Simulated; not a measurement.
# Ba2As: the cost of one run

Computed with an electronic-structure code (DFT PBE, scalar-relativistic, plane waves, PAW, unless a step's input says otherwise).

**1. The structure to begin with**

Symmetry: R-3m, No. 166, trigonal system. The conventional cell has a = 4.463 Å, b = 4.463 Å, c = 20.221 Å, α = 90.00°, β = 90.00°, γ = 120.00°. Ba (site symmetry 3m) has 3 As at 3.08 Å as nearest neighbours. As (site symmetry -3m) has 6 Ba at 3.08 Å as nearest neighbours.

Structure file:

```xyz
3
Lattice="2.2317 1.2885 6.7402 -2.2317 1.2885 6.7402 0.0000 -2.5769 6.7402" Properties=species:S:1:pos:R:3 pbc="T T T"
Ba    0.0000    0.0000   15.1655
Ba    0.0000    0.0000    5.0552
As    0.0000    0.0000    0.0000
```

This is candidate A: anti-cadmium chloride type (R-3m, No. 166).

(A quick probe on a coarse mesh, which set the mesh and smearing, is not shown.)

**3. Coarse relaxation (candidate A)**

input.yaml reads:

```yaml
crystal:
  lattice:
    - [2.2316738814, 1.2884575161, 6.7402260126]
    - [-2.2316738814, 1.2884575161, 6.7402260126]
    - [0.0, -2.5769150323, 6.7402260126]
  atoms:
    - { symbol: Ba, position: [0.75, 0.75, 0.75] }
    - { symbol: Ba, position: [0.25, 0.25, 0.25] }
    - { symbol: As, position: [0.0, 0.0, 0.0] }
basis:
  ecutwfc: 420
kpoints:
  mp_grid: { grid: [6, 6, 6] }
hamiltonian:
  xc: pbe
scf:
  occupations: { method: gaussian, width: 0.1 }
  lower_state_search: "off"
output:
  forces: true
  stress: true
  eigenvalues: true
relax:
  adjacent_minimum: "off"
  f_tol: 0.04
  max_steps: 70
  cell: { stress_tol: 0.4 }
```

On the command line:

```console
dft run input.yaml --threads 1 --pin off --max-ram 2560MiB --backend cpu --events-out ev --progress --plain --runs-dir out
```

Q: Estimate wall time and peak memory on 1 thread of Arm Neoverse V1, shared host.

About 46 s, with a peak of 0.44 GiB.
